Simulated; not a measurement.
# GaAs: the cost of one run

Method: DFT PBE+D3(BJ), scalar-relativistic, plane waves, PAW.

## (1) Starting point

The structure is trigonal, space group P3m1 (No. 156). The conventional cell has a = 4.090 Å, b = 4.090 Å, c = 28.000 Å, α = 90.00°, β = 90.00°, γ = 120.00°. Ga (site symmetry 3m) has 3 As at 2.41 Å as nearest neighbours. As (site symmetry 3m) has 3 Ga at 2.41 Å as nearest neighbours.

As a file:

```
Ga As
1.0
     4.08991    0.00000    0.00000
    -2.04495    3.54196    0.00000
     0.00000    0.00000   28.00000
Ga As
1 1
Direct
  0.33333 0.66667 0.50861
  0.66667 0.33333 0.49139
```

## (2) Quick check of gap and forces

The sheet is isolated along c: the input cuts the Coulomb interaction between periodic copies.

Input file input.yaml:

```yaml
crystal:
  lattice:
    - [4.0899056224, 0.0, 0.0]
    - [-2.0449528112, 3.5419621681, 0.0]
    - [0.0, 0.0, 28.0]
  atoms:
    - { symbol: Ga, position: [0.3333333333, 0.6666666667, 0.5086071429] }
    - { symbol: As, position: [0.6666666667, 0.3333333333, 0.4913928571] }
  periodic: [true, true, false]
basis:
  ecutwfc: 420
kpoints:
  mp_grid: { grid: [6, 6, 1] }
hamiltonian:
  xc: pbe
  dispersion: d3bj
scf:
  occupations: { method: gaussian, width: 0.1 }
output:
  forces: true
  stress: true
  eigenvalues: true
```

Command:

```console
$ dft run input.yaml --threads 1 --pin off --max-ram 2560MiB --backend cpu --events-out ev --progress --plain --runs-dir out
```

Q: Estimate wall time and peak memory on 1 thread of Intel Xeon at 2.70GHz, shared host.

About 8 s, with a peak of 0.49 GiB.
